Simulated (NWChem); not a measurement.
Molecule: C₃H₇N; SMILES NCC=C

```xyz
11

C      0.0385     1.8462    -0.2508
C      0.2494     0.6903     0.3798
C     -0.5496    -0.5652     0.1587
N      0.3477    -1.6898    -0.1428
H     -0.7524     1.9571    -0.9906
H      0.6402     2.7285    -0.0495
H      1.0568     0.5999     1.1063
H     -1.0820    -0.8209     1.0863
H     -1.3234    -0.3751    -0.6069
H      0.7876    -1.5375    -1.0491
H     -0.1905    -2.5509    -0.2226
```
Atoms are numbered in this order, from 1.

Results from NWChem. Pople sets run with spherical d functions. Coordinates come from a B3LYP/6-31G* (spherical d) optimisation.

### Question
Order these by “orbital gap (eV)”, lowest first: PBE/6-311++G**; PBE/6-31G*; PBE/3-21G; PBE/STO-3G.

### Answer
PBE/3-21G (4.22), PBE/STO-3G (4.31), PBE/6-311++G** (4.59), PBE/6-31G* (4.71)
